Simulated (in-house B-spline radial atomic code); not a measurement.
# Pt⁵⁶⁺: excited configurations

How much energy does it take to promote electrons of Pt⁵⁶⁺ to other shells? Each configuration is solved by itself and compared with the reference.

Program: in-house B-spline radial atomic code version 1. Level of theory: Dirac-Hartree-Fock, average of configuration, Fermi nucleus, basis-set limit. These are calculated values, not measurements, unless marked.

**1. The atom as given**

| Quantity | Value |
| --- | --- |
| element | platinum (Z = 78) |
| charge | +56 |
| electrons | 22 |
| configuration | [Ar] 3d4 |
| Hamiltonian | Dirac-Coulomb |
| nucleus | Fermi, rms radius 5.427 fm |

Outer shells as boxes (Hund's rule):

[Ar] 3d4
```
[Ar] core
3d [↑ ][↑ ][↑ ][↑ ][  ]
```

The boxes draw the filling by Hund's rule, which heavy ions in jj coupling don't follow; these runs average over all states of the configuration.

The run's settings:

```ini
Z = 78
electrons = 22.0
configuration = [Ar] 3d4
hamiltonian = dirac
method = hf
spin_polarised = False
nucleus = fermi
rms_radius = 5.427
mass_number = 195
atomic_mass = 194.964794325
speed_of_light = 137.035999084
```

The reference is known from an earlier run: -15448.339280 hartree in all. Up to eight levels, counted from the top:

| orbital | occupation | energy (eV) | <r> (bohr) |
| --- | --- | --- | --- |
| 2s1/2 | 2 | -17725.9 | 0.07120 |
| 2p1/2 | 2 | -17142.7 | 0.05872 |
| 2p3/2 | 4 | -15389.8 | 0.06693 |
| 3s1/2 | 2 | -6669.14 | 0.1778 |
| 3p1/2 | 2 | -6423.15 | 0.1676 |
| 3p3/2 | 4 | -5987.91 | 0.1806 |
| 3d3/2 | 1.6 | -5662.28 | 0.1554 |
| 3d5/2 | 2.4 | -5565.68 | 0.1594 |

**2. Configuration [Ar] 3d3 6s1**

Changes to the settings of step 1:

```diff
@@ -2,3 +2,3 @@
 electrons = 22.0
-configuration = [Ar] 3d4
+configuration = [Ar] 3d3 6s1
 hamiltonian = dirac
```

Results of the run (chosen fields of its result record, rounded):

```text
status: converged
scf [iteration, energy, orbital gradient]:
  - [1, -15234.8001687, 12.2]
  - [2, -15294.0409173, 0.508]
  - [3, -15294.2777029, 0.235]
  - [4, -15294.3288246, 0.108]
  - [5, -15294.3428298, 0.00841]
  - [6, -15294.3429006, 2.31e-05]
  - [7, -15294.3429006, 3.5e-07]
energy [hartree]: {"total": -15294.3429006, "kinetic": 17861.1444911, "nuclear": -34941.0991083, "coulomb": 1985.41771123, "exact_exchange": -199.805994665}
breit [hartree]: {"gaunt": 20.50635, "retardation": -2.032601, "frequency_dependence": -0.4258386}
qed [hartree]: {"self_energy": 17.11369, "uehling": -3.42243, "wichmann_kroll": 0.14685}
recoil [hartree]: 0.02944556
total_with_corrections [hartree]: -15262.427435
orbitals [hartree, bohr; first row names the columns]:
  - ["name", "occ", "eps", "<r>"]
  - ["1s1/2", 2.0, -3045.7876, 0.017148]
  - ["2s1/2", 2.0, -656.47368, 0.071145]
  - ["2p1/2", 2.0, -635.10514, 0.058673]
  - ["2p3/2", 4.0, -570.62095, 0.066861]
  - ["3s1/2", 2.0, -248.56088, 0.177]
  - ["3p1/2", 2.0, -239.59922, 0.16685]
  - ["3p3/2", 4.0, -223.43378, 0.17969]
  - ["3d3/2", 1.2, -212.02485, 0.15442]
  - ["3d5/2", 1.8, -208.42245, 0.15836]
  - ["6s1/2", 1.0, -51.868912, 0.82449]
sum_r [bohr^k]: {"-1": 448.0045, "1": 3.262662, "2": 1.174124}
energy_minus_base [hartree]: 153.996379
energy_minus_base_with_corrections [hartree]: 153.897988
```

Run time: 0.34 s. Hardware: 1 thread, shared host.

energy_minus_base is the energy less that of the reference run.

**3. [Ne] 3s2 3p5 3d4 4s1**

Changes to the settings of step 2:

```diff
@@ -2,3 +2,3 @@
 electrons = 22.0
-configuration = [Ar] 3d3 6s1
+configuration = [Ne] 3s2 3p5 3d4 4s1
 hamiltonian = dirac
```

Main fields:

```text
status: converged
scf [iteration, energy, orbital gradient]:
  - [1, -15287.1786124, 13.2]
  - [2, -15348.3573276, 0.706]
  - [3, -15348.6776411, 0.324]
  - [4, -15348.7453147, 0.149]
  - [5, -15348.7632938, 0.0129]
  - [6, -15348.7634146, 3.4e-05]
  - [7, -15348.7634146, 1.96e-07]
energy [hartree]: {"total": -15348.7634146, "kinetic": 17910.7158249, "nuclear": -35089.2349624, "coulomb": 2026.52238027, "exact_exchange": -196.766657333}
breit [hartree]: {"gaunt": 20.38791, "retardation": -2.018767, "frequency_dependence": -0.4126105}
qed [hartree]: {"self_energy": 17.15147, "uehling": -3.433627, "wichmann_kroll": 0.1472866}
recoil [hartree]: 0.02948675
total_with_corrections [hartree]: -15316.9122615
orbitals [hartree, bohr; first row names the columns]:
  - ["name", "occ", "eps", "<r>"]
  - ["1s1/2", 2.0, -3043.925, 0.017146]
  - ["2s1/2", 2.0, -654.12997, 0.071143]
  - ["2p1/2", 2.0, -632.73113, 0.058729]
  - ["2p3/2", 4.0, -568.22738, 0.066941]
  - ["3s1/2", 2.0, -246.45211, 0.17727]
  - ["3p1/2", 1.6667, -237.7577, 0.16705]
  - ["3p3/2", 3.3333, -221.67263, 0.17993]
  - ["3d3/2", 1.6, -209.82036, 0.15479]
  - ["3d5/2", 2.4, -206.24749, 0.15873]
  - ["4s1/2", 1.0, -125.74352, 0.3411]
sum_r [bohr^k]: {"-1": 449.9038, "1": 2.764225, "2": 0.5394979}
energy_minus_base [hartree]: 99.5758652
energy_minus_base_with_corrections [hartree]: 99.4131618
```

Wall time 0.34 s (1 thread, shared host).

**4. [Ne] 3s2 3p5 3d4 5p1**

Changes to the settings of step 3:

```diff
@@ -2,3 +2,3 @@
 electrons = 22.0
-configuration = [Ne] 3s2 3p5 3d4 4s1
+configuration = [Ne] 3s2 3p5 3d4 5p1
 hamiltonian = dirac
```

Main fields:

```text
status: converged
scf [iteration, energy, orbital gradient]:
  - [1, -15234.1936669, 13.3]
  - [2, -15295.8114619, 0.728]
  - [3, -15296.1267165, 0.335]
  - [4, -15296.1935028, 0.154]
  - [5, -15296.2113031, 0.0131]
  - [6, -15296.21142, 4.49e-05]
  - [7, -15296.21142, 3.22e-07]
energy [hartree]: {"total": -15296.21142, "kinetic": 17842.8134054, "nuclear": -34944.2680813, "coulomb": 2001.26444135, "exact_exchange": -196.021185457}
breit [hartree]: {"gaunt": 20.34445, "retardation": -2.015827, "frequency_dependence": -0.4162348}
qed [hartree]: {"self_energy": 17.06291, "uehling": -3.415857, "wichmann_kroll": 0.1465559}
recoil [hartree]: 0.02931738
total_with_corrections [hartree]: -15264.476108
orbitals [hartree, bohr; first row names the columns]:
  - ["name", "occ", "eps", "<r>"]
  - ["1s1/2", 2.0, -3045.3474, 0.017146]
  - ["2s1/2", 2.0, -655.34018, 0.071144]
  - ["2p1/2", 2.0, -634.0285, 0.05872]
  - ["2p3/2", 4.0, -569.50344, 0.066929]
  - ["3s1/2", 2.0, -247.41385, 0.17721]
  - ["3p1/2", 1.6667, -238.82484, 0.16693]
  - ["3p3/2", 3.3333, -222.71461, 0.17976]
  - ["3d3/2", 1.6, -210.91934, 0.15465]
  - ["3d5/2", 2.4, -207.33873, 0.15859]
  - ["5p1/2", 0.33333, -75.075916, 0.55296]
  - ["5p3/2", 0.66667, -72.242756, 0.57541]
sum_r [bohr^k]: {"-1": 448.045, "1": 2.989559, "2": 0.7710884}
energy_minus_base [hartree]: 152.12786
energy_minus_base_with_corrections [hartree]: 151.849315
```

Wall time 0.37 s (1 thread, shared host).

**5. [Ar] 3d3 5d1**

Changes to the settings of step 4:

```diff
@@ -2,3 +2,3 @@
 electrons = 22.0
-configuration = [Ne] 3s2 3p5 3d4 5p1
+configuration = [Ar] 3d3 5d1
 hamiltonian = dirac
```

Main fields:

```text
status: converged
scf [iteration, energy, orbital gradient]:
  - [1, -15252.3086805, 12.1]
  - [2, -15311.618147, 0.498]
  - [3, -15311.8288472, 0.231]
  - [4, -15311.8747332, 0.107]
  - [5, -15311.887455, 0.00762]
  - [6, -15311.8875119, 3.13e-05]
  - [7, -15311.8875119, 3.23e-07]
energy [hartree]: {"total": -15311.8875119, "kinetic": 17874.2877972, "nuclear": -34986.1393868, "coulomb": 1999.86673634, "exact_exchange": -199.90265864}
breit [hartree]: {"gaunt": 20.51056, "retardation": -2.036022, "frequency_dependence": -0.4261707}
qed [hartree]: {"self_energy": 17.08826, "uehling": -3.417428, "wichmann_kroll": 0.1466428}
recoil [hartree]: 0.02940862
total_with_corrections [hartree]: -15279.9922568
orbitals [hartree, bohr; first row names the columns]:
  - ["name", "occ", "eps", "<r>"]
  - ["1s1/2", 2.0, -3045.073, 0.017148]
  - ["2s1/2", 2.0, -655.72385, 0.071151]
  - ["2p1/2", 2.0, -634.36437, 0.058676]
  - ["2p3/2", 4.0, -569.8829, 0.066865]
  - ["3s1/2", 2.0, -247.92007, 0.17707]
  - ["3p1/2", 2.0, -238.96079, 0.16692]
  - ["3p3/2", 4.0, -222.80912, 0.17976]
  - ["3d3/2", 1.2, -211.37777, 0.15445]
  - ["3d5/2", 1.8, -207.77949, 0.15838]
  - ["5d3/2", 0.4, -69.805877, 0.5601]
  - ["5d5/2", 0.6, -69.154064, 0.56605]
sum_r [bohr^k]: {"-1": 448.5818, "1": 3.002523, "2": 0.775229}
energy_minus_base [hartree]: 136.451768
energy_minus_base_with_corrections [hartree]: 136.333166
```

Wall time 0.35 s (1 thread, shared host).

**6. Configuration [Ne] 3s2 3p5 3d4 4f1**

Changes to the settings of step 5:

```diff
@@ -2,3 +2,3 @@
 electrons = 22.0
-configuration = [Ar] 3d3 5d1
+configuration = [Ne] 3s2 3p5 3d4 4f1
 hamiltonian = dirac
```

Main fields:

```text
status: converged
scf [iteration, energy, orbital gradient]:
  - [1, -15265.6680023, 13.2]
  - [2, -15327.3209997, 0.706]
  - [3, -15327.6368411, 0.325]
  - [4, -15327.7035476, 0.15]
  - [5, -15327.7212784, 0.0125]
  - [6, -15327.7213968, 3.44e-05]
  - [7, -15327.7213968, 7.87e-07]
  - [8, -15327.7213968, 2.88e-08]
energy [hartree]: {"total": -15327.7213968, "kinetic": 17870.0600454, "nuclear": -35031.5607907, "coulomb": 2030.25873595, "exact_exchange": -196.479387427}
breit [hartree]: {"gaunt": 20.29464, "retardation": -2.008442, "frequency_dependence": -0.4137811}
qed [hartree]: {"self_energy": 17.05636, "uehling": -3.415453, "wichmann_kroll": 0.146534}
recoil [hartree]: 0.02940241
total_with_corrections [hartree]: -15296.0321429
orbitals [hartree, bohr; first row names the columns]:
  - ["name", "occ", "eps", "<r>"]
  - ["1s1/2", 2.0, -3044.1675, 0.017146]
  - ["2s1/2", 2.0, -653.95227, 0.071136]
  - ["2p1/2", 2.0, -632.67265, 0.058712]
  - ["2p3/2", 4.0, -568.12298, 0.066921]
  - ["3s1/2", 2.0, -246.03476, 0.17734]
  - ["3p1/2", 1.6667, -237.43225, 0.16708]
  - ["3p3/2", 3.3333, -221.35056, 0.17996]
  - ["3d3/2", 1.6, -209.53029, 0.15481]
  - ["3d5/2", 2.4, -205.95367, 0.15876]
  - ["4f5/2", 0.42857, -104.96298, 0.29827]
  - ["4f7/2", 0.57143, -104.50777, 0.30054]
sum_r [bohr^k]: {"-1": 449.1642, "1": 2.722982, "2": 0.5089746}
energy_minus_base [hartree]: 120.617883
energy_minus_base_with_corrections [hartree]: 120.29328
```

Run time: 0.54 s. Hardware: 1 thread, shared host.

Radial density 4πr²n(r) and radial functions P(r) = rR(r):

| r (bohr) | 4πr²n | 3p3/2 | 3d5/2 | 4f7/2 |
| --- | --- | --- | --- | --- |
| 0.00126 | 14.00 | 0.0111 | 0.0001 | 0.0000 |
| 0.00180 | 23.16 | 0.0216 | 0.0002 | 0.0000 |
| 0.00256 | 36.72 | 0.0411 | 0.0005 | 0.0000 |
| 0.00365 | 55.53 | 0.0777 | 0.0013 | 0.0000 |
| 0.00520 | 78.10 | 0.1439 | 0.0036 | 0.0000 |
| 0.00740 | 99.45 | 0.2593 | 0.0097 | 0.0001 |
| 0.0106 | 111.3 | 0.4540 | 0.0259 | 0.0003 |
| 0.0150 | 107.6 | 0.7383 | 0.0645 | 0.0013 |
| 0.0214 | 97.44 | 1.1166 | 0.1568 | 0.0046 |
| 0.0305 | 104.6 | 1.4796 | 0.3569 | 0.0158 |
| 0.0435 | 130.1 | 1.5652 | 0.7440 | 0.0513 |
| 0.0619 | 126.0 | 0.9925 | 1.3653 | 0.1515 |
| 0.0883 | 84.03 | -0.4158 | 2.1213 | 0.3989 |
| 0.126 | 75.95 | -2.0430 | 2.5994 | 0.8889 |
| 0.179 | 72.50 | -2.5928 | 2.2973 | 1.5620 |
| 0.255 | 28.42 | -1.6635 | 1.2861 | 2.0071 |
| 0.364 | 4.595 | -0.4929 | 0.3736 | 1.6358 |
| 0.518 | 0.4997 | -0.0539 | 0.0436 | 0.6956 |
| 0.738 | 0.01304 | -0.0014 | 0.0014 | 0.1154 |
| 1.05 | 2.480e-05 | 0.0000 | 0.0000 | 0.0051 |

On the record's full grid the radial density has clear maxima near r = 0.011, 0.052, 0.15 bohr.

**7. Energies above the reference**

| net move | configuration | energy above the reference (eV) | with Breit, QED, recoil (eV) | largest <r> (bohr) |
| --- | --- | --- | --- | --- |
| 3p → 4s | [Ne] 3s2 3p5 3d4 4s1 | 2709.60 | 2705.17 | 0.341 |
| 3p → 4f | [Ne] 3s2 3p5 3d4 4f1 | 3282.18 | 3273.35 | 0.301 |
| 3d → 5d | [Ar] 3d3 5d1 | 3713.04 | 3709.81 | 0.566 |
| 3p → 5p | [Ne] 3s2 3p5 3d4 5p1 | 4139.61 | 4132.03 | 0.575 |
| 3d → 6s | [Ar] 3d3 6s1 | 4190.45 | 4187.78 | 0.824 |

Quantum defects of the promoted electron, δ = n − ζ/√(−2ε) with ζ = 57 and ε its orbital energy in hartree:

| promotion | δ |
| --- | --- |
| 3p → 4s | 0.406 |
| 3p → 4f | 0.061 |
| 3d → 5d | 0.162 |
| 3p → 5p | 0.289 |
| 3d → 6s | 0.404 |

At the bottom stands 3p → 4s (2709.60 eV), at the top 3d → 6s (4190.45 eV). Of those tabulated, the defect is largest for 4s (0.41) and least for 4f (0.06); at this charge much of the defect is relativistic. Two partly filled shells share a symmetry and can mix in the average, which may lower the energy, for: 3d → 5d; 3p → 5p. These are averages over configurations, without correlation, not spectroscopic levels.
